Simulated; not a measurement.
# TaTe3: a trial structure relaxed, part 2 of 3

Where does TaTe3 go from the start given, Ni3Sn (D0_19) type (P6_3/mmc, No. 194)?

DFT PBE, scalar-relativistic, plane waves, PAW.

## Step 4: Coarse relaxation (candidate A)

The input, input.yaml:

```yaml
crystal:
  lattice:
    - [9.7613583056, 0.0, 0.0]
    - [-4.8806791528, 8.4535842681, 0.0]
    - [0.0, 0.0, 3.4362133351]
  atoms:
    - { symbol: Ta, position: [0.3333333333, 0.6666666667, 0.25] }
    - { symbol: Ta, position: [0.6666666667, 0.3333333333, 0.75] }
    - { symbol: Te, position: [0.7952882332, 0.5905764664, 0.25] }
    - { symbol: Te, position: [0.2047117668, 0.7952882332, 0.75] }
    - { symbol: Te, position: [0.4094235336, 0.2047117668, 0.25] }
    - { symbol: Te, position: [0.2047117668, 0.4094235336, 0.75] }
    - { symbol: Te, position: [0.7952882332, 0.2047117668, 0.25] }
    - { symbol: Te, position: [0.5905764664, 0.7952882332, 0.75] }
basis:
  ecutwfc: 420
kpoints:
  mp_grid: { grid: [3, 3, 6] }
hamiltonian:
  xc: pbe
scf:
  occupations: { method: gaussian, width: 0.1 }
  lower_state_search: "off"
output:
  forces: true
  stress: true
  eigenvalues: true
relax:
  adjacent_minimum: "off"
  f_tol: 0.04
  max_steps: 70
  cell: { stress_tol: 0.4 }
```

Command:

```console
$ dft run input.yaml --threads 1 --pin off --max-ram 2560MiB --backend cpu --events-out ev --progress --plain --runs-dir out
```

The log of the run:

```text
Warning: RAYON_NUM_THREADS=1 ignored (pool sized by the plan → 1); use --threads N
Engine: dft, aarch64-unknown-linux-gnu
Pseudopotentials: kind: paw
Pseudopotential: Ta, paw, valence charge 13, recommended cutoff 420 eV (normal), Ta.paw
Pseudopotential: Te, paw, valence charge 16, recommended cutoff 420 eV (normal), Te.paw
Functional definition: PBE
  parameter kappa = 0.804
  parameter beta = 0.06672455060314922
  exchange = pbe_x(kappa = kappa, mu = beta*pi^2/3)
  correlation = pbe_c(beta = beta)
Crystal: 8 atoms, lattice volume = 283.551 Å³
Basis set: ecut = 420 eV, 5543 PW (Γ), exchange–correlation on 144×144×48 points (8 copies of the dense FFT grid, shifted against one another)
Bands: 74, of which v1, the nominal top of the filled ones, is band 61 counted from 1 (60 counted from 0)
Symmetry: 24 space group operations
Space group: P63/mmc (ITA 194), of the structure as read, at distance tolerance 6.6e-5 Å
k-points: 12 of 54
Non-local potential: Ta, projectors of the file, l = 0: 3, l = 1: 2, l = 2: 2, l = 3: 1
Non-local potential: Te, projectors of the file, l = 0: 2, l = 1: 2, l = 2: 2, l = 3: 2
PAW form: soft (Blöchl's): semilocal exchange-correlation on the pseudo side does not see the compensation charge
PAW one-centre angular grid: Ta, 590 points (default); XC on 64 Gauss nodes
PAW one-centre angular grid: Te, 590 points (default); XC on 64 Gauss nodes
Initial density: superposition of atomic densities (neutral atoms: chi_scale 0, normalization atom), corrected by the library's trained network
Initial wavefunctions: pseudopotential atomic-orbital guess
Functional: x = pbe(κ = 0.804, μ = 0.2195149727645171), c = pbe(β = 0.06672455060314922)
SCF iter   1: F=—  HF=-61745.364946 eV  |F-HF|=—  |Δ(HF+E_count)|=         —  Δρ=3.19e-3  dr2=3.26e-2  ethr=1.77e-3  ⟨swp⟩=6.7  Hψ=3664  notcnv=0  defer=7
preconditioner: auto → LDOS  [metal: Δε(μ)=0.049 eV  Ē_g=7.281 eV  σ=0.100 eV  W_gap=0.27  n_scr=74 (ndim 8)  ℏωp=15.0 eV  f_vac=0.142  D(μ)=3.18/eV (n_scr^D=12)  β→1.0]
SCF iter   2: F=—  HF=-61745.379953 eV  |F-HF|=—  |Δ(HF+E_count)|=   1.50e-2  Δρ=1.97e-3  dr2=3.40e-2  ethr=2.67e-5  ⟨swp⟩=2.3  Hψ=1807  notcnv=0  defer=57
SCF iter   3: F=—  HF=-61745.373257 eV  |F-HF|=—  |Δ(HF+E_count)|=   6.70e-3  Δρ=8.42e-4  dr2=7.77e-3  ethr=2.67e-5  ⟨swp⟩=2.0  Hψ=1532  notcnv=0  defer=57
SCF iter   4: F=—  HF=-61745.372255 eV  |F-HF|=—  |Δ(HF+E_count)|=   1.00e-3  Δρ=2.07e-4  dr2=1.47e-4  ethr=6.37e-6  ⟨swp⟩=2.0  Hψ=995  notcnv=0  defer=57
SCF iter   5: F=—  HF=-61745.372224 eV  |F-HF|=—  |Δ(HF+E_count)|=   3.07e-5  Δρ=3.58e-5  dr2=6.07e-6  ethr=1.21e-7  ⟨swp⟩=2.0  Hψ=1519  notcnv=0  defer=57
SCF iter   6: F=—  HF=-61745.372165 eV  |F-HF|=—  |Δ(HF+E_count)|=   5.88e-5  Δρ=8.78e-6  dr2=2.59e-7  ethr=4.97e-9  ⟨swp⟩=3.0  Hψ=1475  notcnv=0  defer=57
SCF iter   7: F=-61745.372165 eV  HF=-61745.372165 eV  |F-HF|=5.26e-9  |Δ(HF+E_count)|=   2.49e-7  Δρ=2.27e-6  dr2=1.43e-8  ethr=8.20e-11  ⟨swp⟩=11.5  Hψ=4042  notcnv=0
SCF 1 converged in 7 iterations: F = -61745.372165 eV  dr2 = 1.43e-8
relax step   1: F+E_penalty+E_count = -61745.37216540 eV  Δ(F+E_penalty+E_count) = +0.000e0 eV  max|allowed force component| = 7.476e-2 eV/Å  Δτ_max = 0.0000 Å  P = +0.417 GPa  Ω = 283.551 Å³  (7 SCF iters, dr2 threshold 1.00e-7 eV, accepted)
Crystal: 8 atoms, lattice volume = 301.157 Å³
Basis set: ecut = 420 eV, 5891 PW (Γ), exchange–correlation on 144×144×48 points (8 copies of the dense FFT grid, shifted against one another)
Initial density: handed on by an earlier stage of this run
Initial wavefunctions: those handed on with the density
iter 1 solved again at ethr=3.40e-4 eV; its pass at ethr=3.10e-3 eV (dr2=4.15e-1 eV) is discarded
SCF iter   1: F=—  HF=-61745.403836 eV  |F-HF|=—  |Δ(HF+E_count)|=         —  Δρ=5.75e-3  dr2=4.16e-1  ethr=3.40e-4  ⟨swp⟩=1.7  Hψ=4757  notcnv=0
preconditioner: auto → LDOS  [metal: Δε(μ)=0.085 eV  Ē_g=7.257 eV  σ=0.100 eV  W_gap=0.41  n_scr=74 (ndim 8)  ℏωp=14.5 eV  f_vac=0.160  D(μ)=3.79/eV (n_scr^D=18)  β→1.0]
SCF iter   2: F=—  HF=-61745.440985 eV  |F-HF|=—  |Δ(HF+E_count)|=   3.71e-2  Δρ=6.98e-3  dr2=6.34e-1  ethr=3.40e-4  ⟨swp⟩=3.7  Hψ=1908  notcnv=0
SCF iter   3: F=—  HF=-61745.350569 eV  |F-HF|=—  |Δ(HF+E_count)|=   9.04e-2  Δρ=1.67e-3  dr2=3.17e-2  ethr=3.40e-4  ⟨swp⟩=2.3  Hψ=1214  notcnv=0  defer=22
SCF iter   4: F=—  HF=-61745.346564 eV  |F-HF|=—  |Δ(HF+E_count)|=   4.00e-3  Δρ=1.62e-4  dr2=8.22e-5  ethr=2.60e-5  ⟨swp⟩=2.2  Hψ=1150  notcnv=0  defer=22
SCF iter   5: F=—  HF=-61745.346504 eV  |F-HF|=—  |Δ(HF+E_count)|=   6.05e-5  Δρ=4.98e-5  dr2=1.93e-5  ethr=6.73e-8  ⟨swp⟩=2.2  Hψ=1615  notcnv=0  defer=22
SCF iter   6: F=-61745.346501 eV  HF=-61745.346501 eV  |F-HF|=6.50e-8  |Δ(HF+E_count)|=   2.32e-6  Δρ=1.40e-5  dr2=5.86e-7  ethr=6.56e-10  ⟨swp⟩=8.2  Hψ=4363  notcnv=0
SCF 2 converged in 6 iterations: F = -61745.346501 eV  dr2 = 5.86e-7
relax step   2: F+E_penalty+E_count = -61745.34650134 eV  Δ(F+E_penalty+E_count) = +2.566e-2 eV  max|allowed force component| = 3.063e-1 eV/Å  Δτ_max = 0.0833 Å  P = +0.279 GPa  Ω = 301.157 Å³  energy of the carried Pulay correction = -2.649e-3 eV  (6 SCF iters, dr2 threshold 8.00e-7 eV, rejected (line search))
Crystal: 8 atoms, lattice volume = 291.193 Å³
Basis set: ecut = 420 eV, 5711 PW (Γ), exchange–correlation on 144×144×48 points (8 copies of the dense FFT grid, shifted against one another)
iter 1 solved again at ethr=1.03e-4 eV; its pass at ethr=3.10e-3 eV (dr2=1.26e-1 eV) is discarded
SCF iter   1: F=—  HF=-61745.408984 eV  |F-HF|=—  |Δ(HF+E_count)|=         —  Δρ=3.35e-3  dr2=1.26e-1  ethr=1.03e-4  ⟨swp⟩=1.5  Hψ=4613  notcnv=0
preconditioner: auto → LDOS  [metal: Δε(μ)=0.024 eV  Ē_g=7.251 eV  σ=0.100 eV  W_gap=0.13  n_scr=74 (ndim 8)  ℏωp=14.8 eV  f_vac=0.142  D(μ)=2.29/eV (n_scr^D=6)  β→1.0]
SCF iter   2: F=—  HF=-61745.463626 eV  |F-HF|=—  |Δ(HF+E_count)|=   5.46e-2  Δρ=5.98e-3  dr2=5.79e-1  ethr=1.03e-4  ⟨swp⟩=3.1  Hψ=1952  notcnv=0  recentre
SCF iter   3: F=—  HF=-61745.391692 eV  |F-HF|=—  |Δ(HF+E_count)|=   7.19e-2  Δρ=1.10e-3  dr2=1.06e-2  ethr=1.03e-4  ⟨swp⟩=3.1  Hψ=1693  notcnv=0  defer=4
SCF iter   4: F=—  HF=-61745.390719 eV  |F-HF|=—  |Δ(HF+E_count)|=   9.73e-4  Δρ=2.39e-4  dr2=2.08e-4  ethr=8.72e-6  ⟨swp⟩=1.8  Hψ=1030  notcnv=0  defer=4
SCF iter   5: F=—  HF=-61745.390663 eV  |F-HF|=—  |Δ(HF+E_count)|=   5.67e-5  Δρ=4.03e-5  dr2=5.77e-6  ethr=1.70e-7  ⟨swp⟩=2.1  Hψ=1424  notcnv=0  defer=4
SCF iter   6: F=—  HF=-61745.390595 eV  |F-HF|=—  |Δ(HF+E_count)|=   6.79e-5  Δρ=1.06e-5  dr2=4.14e-7  ethr=4.73e-9  ⟨swp⟩=2.6  Hψ=1391  notcnv=0  defer=4
SCF iter   7: F=—  HF=-61745.390595 eV  |F-HF|=—  |Δ(HF+E_count)|=   3.58e-8  Δρ=2.85e-6  dr2=2.26e-8  ethr=3.39e-10  ⟨swp⟩=2.0  Hψ=1405  notcnv=0  defer=4
SCF iter   8: F=-61745.390595 eV  HF=-61745.390595 eV  |F-HF|=3.93e-10  |Δ(HF+E_count)|=   8.41e-9  Δρ=5.44e-7  dr2=4.74e-10  ethr=4.20e-12  ⟨swp⟩=8.2  Hψ=3645  notcnv=0
SCF 3 converged in 8 iterations: F = -61745.390595 eV  dr2 = 4.74e-10
relax step   3: F+E_penalty+E_count = -61745.39059463 eV  Δ(F+E_penalty+E_count) = -1.843e-2 eV  max|allowed force component| = 5.132e-3 eV/Å  Δτ_max = 0.0313 Å  P = +0.172 GPa  Ω = 291.193 Å³  energy of the carried Pulay correction = -1.170e-3 eV  (8 SCF iters, accepted)
Initial wavefunctions: pseudopotential atomic-orbital guess (no wavefunctions were taken with the density)
iter 1 solved again at ethr=5.95e-7 eV; its pass at ethr=3.10e-3 eV (dr2=7.25e-4 eV) is discarded
SCF iter   1: F=—  HF=-61745.387565 eV  |F-HF|=—  |Δ(HF+E_count)|=         —  Δρ=2.02e-4  dr2=5.45e-6  ethr=5.95e-7  ⟨swp⟩=3.2  Hψ=5722  notcnv=0
preconditioner: auto → LDOS  [metal: Δε(μ)=0.042 eV  Ē_g=7.257 eV  σ=0.100 eV  W_gap=0.23  n_scr=74 (ndim 8)  ℏωp=14.8 eV  f_vac=0.143  D(μ)=2.73/eV (n_scr^D=12)  β→1.0]
SCF iter   2: F=—  HF=-61745.391826 eV  |F-HF|=—  |Δ(HF+E_count)|=   4.26e-3  Δρ=1.48e-5  dr2=6.22e-6  ethr=4.47e-9  ⟨swp⟩=4.9  Hψ=2071  notcnv=0
SCF iter   3: F=—  HF=-61745.391781 eV  |F-HF|=—  |Δ(HF+E_count)|=   4.48e-5  Δρ=1.80e-5  dr2=9.39e-7  ethr=4.47e-9  ⟨swp⟩=2.0  Hψ=1085  notcnv=0
SCF iter   4: F=—  HF=-61745.391819 eV  |F-HF|=—  |Δ(HF+E_count)|=   3.80e-5  Δρ=7.65e-6  dr2=4.40e-7  ethr=7.70e-10  ⟨swp⟩=2.4  Hψ=1294  notcnv=0
SCF iter   5: F=—  HF=-61745.391823 eV  |F-HF|=—  |Δ(HF+E_count)|=   4.17e-6  Δρ=2.61e-6  dr2=4.07e-8  ethr=3.61e-10  ⟨swp⟩=2.0  Hψ=991  notcnv=0
SCF iter   6: F=-61745.391823 eV  HF=-61745.391823 eV  |F-HF|=2.38e-8  |Δ(HF+E_count)|=   3.12e-7  Δρ=6.63e-7  dr2=1.05e-9  ethr=4.20e-12  ⟨swp⟩=5.4  Hψ=3973  notcnv=0
SCF 4 converged in 6 iterations: F = -61745.391823 eV  dr2 = 1.05e-9
relax step   4: F+E_penalty+E_count = -61745.39182334 eV  Δ(F+E_penalty+E_count) = -1.229e-3 eV  max|allowed force component| = 5.083e-3 eV/Å  Δτ_max = 0.0000 Å  P = +0.172 GPa  Ω = 291.193 Å³  stress off target by 2.23e-1 GPa  SCF on the basis re-selected at this cell (its energy is not comparable with the rows above)  (6 SCF iters)
basis re-selected at this cell: Δ(F+E_penalty+E_count) = -1.229e-3 eV, ΔP = +0.001 GPa vs the last step (what re-selecting the basis moved, of the pressure what is left beyond the Pulay correction that the steps carried, after the strain that the cell walked since its last selection, with what the two solves' SCF thresholds leave and, on support functions, any second-order correction that the steps lacked; it is no measure of the basis error at this ecutwfc). This SCF's stress stands 2.23e-1 GPa from its target on what of the cell is left free (relax.cell.stress_tol is 4.00e-1 GPa) and its largest allowed force component is 5.08e-3 eV/Å (relax.f_tol is 4.00e-2 eV/Å): within both
SCF converged after 6 iterations
Free energy (F): -61745.391823 eV
Harris-Foulkes:  -61745.391823 eV  (|F-HF|=2.38e-8)
Internal energy: -61745.378184 eV  (E = F + TS)
E sigma→0 (E₀):  -61745.385004 eV
Entropy (-TS):   -0.013639 eV (-1.705 meV/atom)
Fermi energy:    7.167580 eV
--- Per-component energies (eV) ---
  E_band       = -2193.277543
  E_kinetic    = 1811.071753
  E_local      = -13101.581991  (includes V_loc(G=0)·N_el)
  E_nonlocal   = -1831.825881
  E_hartree    = 7232.005756
  E_xc         = -1179.266040
  E_vxc        = -1028.178922  (∫ρ·V_xc dr)
  E_paw        = -44767.806853  (= ΣΔE_a)
  E_vpaw       = -2506.769816  (= ΣTr[D̂ρ^β])
  E_aug_tail   = -0.000905  (compensation charges beyond the density's cutoff)
  E_ewald      = -9907.974023
  E_smearing   = -0.013639  (= −TS)
  E_closure    = -0.000000  (closes the sum)
  Σ components = -61745.391823   (vs F -61745.391823, Δ=0.00e0)
--- Forces (eV/Å), atoms counted from 1 ---
  atom   1  Ta     0.00000000     0.00000000     0.00000000
  atom   2  Ta    -0.00000000    -0.00000000     0.00000000
  atom   3  Te     0.00000000     0.00508260     0.00000000
  atom   4  Te    -0.00440166     0.00254130     0.00000000
  atom   5  Te    -0.00440166    -0.00254130     0.00000000
  atom   6  Te     0.00000000    -0.00508260     0.00000000
  atom   7  Te     0.00440166    -0.00254130     0.00000000
  atom   8  Te     0.00440166     0.00254130     0.00000000
  max |Σ_I F_I| component: 8.67e-19 eV/Å
--- Stress (GPa, compression-positive) ---
        0.223423       0.000000       0.000000
        0.000000       0.223423      -0.000000
        0.000000      -0.000000       0.070581
  P = ⅓ Tr σ = 0.1725 GPa (1.725 kbar)
--- Band table (eV; the first three rows and the last of 12) ---
  k-point 0: bands = ["-60.8108", "-60.8108", "-29.2083", "-29.2083", "-29.2080", "-29.2080", "-29.2033", "-29.2027", "-29.1885", "-29.1883", "-29.1883", "-29.1869", "-29.1869", "-29.1857", "-29.1575", "-29.1564", "-29.1340", "-29.1340", "-29.1335", "-29.1335", "-29.1328", "-29.1328", "-29.1309", "-29.1309", "-29.1272", "-29.1236", "-29.1142", "-29.1130", "-29.1109", "-29.1109", "-29.1102", "-29.1102", "-27.3575", "-27.3575", "-27.3575", "-27.3575", "-27.1686", "-27.1686", "-4.8909", "-4.3322", "-3.8061", "-3.8061", "-3.4907", "-3.4907", "2.0608", "3.1574", "3.7397", "3.7397", "4.5567", "4.5567", "4.8712", "5.7550", "5.7550", "5.9780", "5.9780", "6.5523", "6.5523", "6.6020", "6.6020", "6.6538", "7.2000", "8.1069", "8.1327", "8.7450", "9.2030", "9.2030", "10.0816", "10.0816", "11.1763", "11.2317", "11.2317", "11.6273", "11.6485", "11.6485"]
  k-point 1: bands = ["-60.8098", "-60.8098", "-29.2031", "-29.2031", "-29.2026", "-29.2026", "-29.1994", "-29.1989", "-29.1898", "-29.1898", "-29.1898", "-29.1888", "-29.1888", "-29.1875", "-29.1550", "-29.1542", "-29.1420", "-29.1420", "-29.1411", "-29.1411", "-29.1313", "-29.1313", "-29.1302", "-29.1302", "-29.1268", "-29.1237", "-29.1139", "-29.1131", "-29.1082", "-29.1082", "-29.1077", "-29.1077", "-27.3485", "-27.3485", "-27.3484", "-27.3484", "-27.2055", "-27.2055", "-4.5723", "-4.0274", "-3.6059", "-3.6059", "-3.3192", "-3.3192", "2.5108", "3.5709", "4.0266", "4.0266", "4.2082", "4.2082", "5.1705", "5.2864", "5.2864", "5.4989", "5.8473", "5.8473", "5.8845", "6.1097", "6.1097", "6.4767", "6.4767", "8.1294", "8.1677", "8.6679", "9.4402", "9.4402", "9.8363", "9.8363", "10.4107", "10.4107", "10.6519", "10.6519", "11.8066", "11.9731"]
  k-point 2: bands = ["-60.8078", "-60.8078", "-29.1952", "-29.1952", "-29.1930", "-29.1929", "-29.1929", "-29.1927", "-29.1925", "-29.1914", "-29.1914", "-29.1911", "-29.1901", "-29.1901", "-29.1558", "-29.1558", "-29.1552", "-29.1552", "-29.1469", "-29.1467", "-29.1304", "-29.1304", "-29.1297", "-29.1297", "-29.1259", "-29.1241", "-29.1152", "-29.1150", "-29.1029", "-29.1029", "-29.1027", "-29.1027", "-27.3306", "-27.3306", "-27.3305", "-27.3305", "-27.2786", "-27.2786", "-3.7476", "-3.3115", "-3.1185", "-3.1185", "-2.9311", "-2.9311", "3.0838", "3.5103", "3.5103", "3.5781", "3.7284", "3.9838", "3.9838", "4.6501", "4.6501", "4.6769", "5.1685", "5.1685", "5.4481", "5.4481", "6.0117", "6.9374", "6.9374", "8.0193", "8.6333", "8.6333", "9.0821", "9.3903", "9.3903", "9.6314", "10.4287", "10.4287", "11.1152", "11.1152", "11.2566", "12.5608"]
  k-point 11: bands = ["-60.8068", "-60.8068", "-29.1955", "-29.1955", "-29.1952", "-29.1952", "-29.1935", "-29.1935", "-29.1900", "-29.1900", "-29.1852", "-29.1852", "-29.1850", "-29.1850", "-29.1632", "-29.1632", "-29.1632", "-29.1632", "-29.1408", "-29.1408", "-29.1298", "-29.1298", "-29.1297", "-29.1297", "-29.1249", "-29.1249", "-29.1174", "-29.1174", "-29.1001", "-29.1001", "-29.1001", "-29.1001", "-27.3216", "-27.3216", "-27.3216", "-27.3216", "-27.3149", "-27.3149", "-3.0030", "-3.0030", "-2.7655", "-2.7655", "-2.7585", "-2.7585", "2.2143", "2.2143", "3.2744", "3.2744", "3.2858", "3.2858", "4.4663", "4.4663", "4.5489", "4.5489", "4.9048", "4.9048", "6.4558", "6.4558", "6.7454", "6.7454", "7.3608", "7.3608", "8.2029", "8.2029", "8.4795", "8.4795", "10.1360", "10.1360", "10.8895", "10.8895", "11.1602", "11.1602", "11.7375", "11.7375"]
--- Relaxed structure (3 steps of the walk, 2 accepted, 1 SCFs on fresh bases) ---
  F+E_penalty+E_count = -61745.39182334 eV   max|allowed force component| = 5.083e-3 eV/Å   (the final SCF, on the basis selected at the relaxed cell)
  cell:  # Å, volume = 291.1935 Å³
    - [9.86172713637423, 0.0, 0.0]
    - [-4.930863568187115, 8.540506225290446, 0.0]
    - [0.0, 0.0, 3.4573635186724028]
  atoms:
    - { symbol: Ta, position: [0.33333333333333326, 0.6666666666666666, 0.24999999999999997] }
    - { symbol: Ta, position: [0.6666666666666667, 0.33333333333333326, 0.75] }
    - { symbol: Te, position: [0.7934392294961053, 0.5868784589922109, 0.24999999999999997] }
    - { symbol: Te, position: [0.20656077050389446, 0.7934392294961052, 0.75] }
    - { symbol: Te, position: [0.4131215410077891, 0.20656077050389454, 0.24999999999999997] }
    - { symbol: Te, position: [0.20656077050389457, 0.41312154100778914, 0.75] }
    - { symbol: Te, position: [0.7934392294961053, 0.20656077050389454, 0.24999999999999997] }
    - { symbol: Te, position: [0.5868784589922108, 0.7934392294961052, 0.75] }
```

Wall time 59 s (1 thread of Arm Neoverse V2, shared host); peak memory 0.63 GiB.

Step by step:

| step | E - E(step 1) (eV/cell) | largest force component (eV/Å) | pressure (GPa) | volume (Å³) |
| --- | --- | --- | --- | --- |
| 1 | 0.0000 | 0.0748 | 0.42 | 283.55 |
| 2 | 0.0257 | 0.3063 | 0.28 | 301.16 |
| 3 | -0.0184 | 0.0051 | 0.17 | 291.19 |
| 4 | -0.0197 | 0.0051 | 0.17 | 291.19 |

Step 1 is the start. Step 4 repeats the geometry before it on a plane-wave basis chosen anew for that cell, so its energy need not be comparable with the rows above. Step 2 was tried and not accepted.

|  | before | after | change |
| --- | --- | --- | --- |
| a (Å) | 9.761 | 9.862 | +1.0 % |
| b (Å) | 9.761 | 9.862 | +1.0 % |
| c (Å) | 3.436 | 3.457 | +0.6 % |
| volume (Å³/atom) | 35.44 | 36.40 | +2.7 % |
| shortest distance (Å) | 2.771 | 2.771 | 0.0 % |
| space group (0.01 Å) | P6_3/mmc | P6_3/mmc | same |

The run keeps the 24 symmetry operations of the start, so it could not have lowered the symmetry.

[end of part 2 of 3]
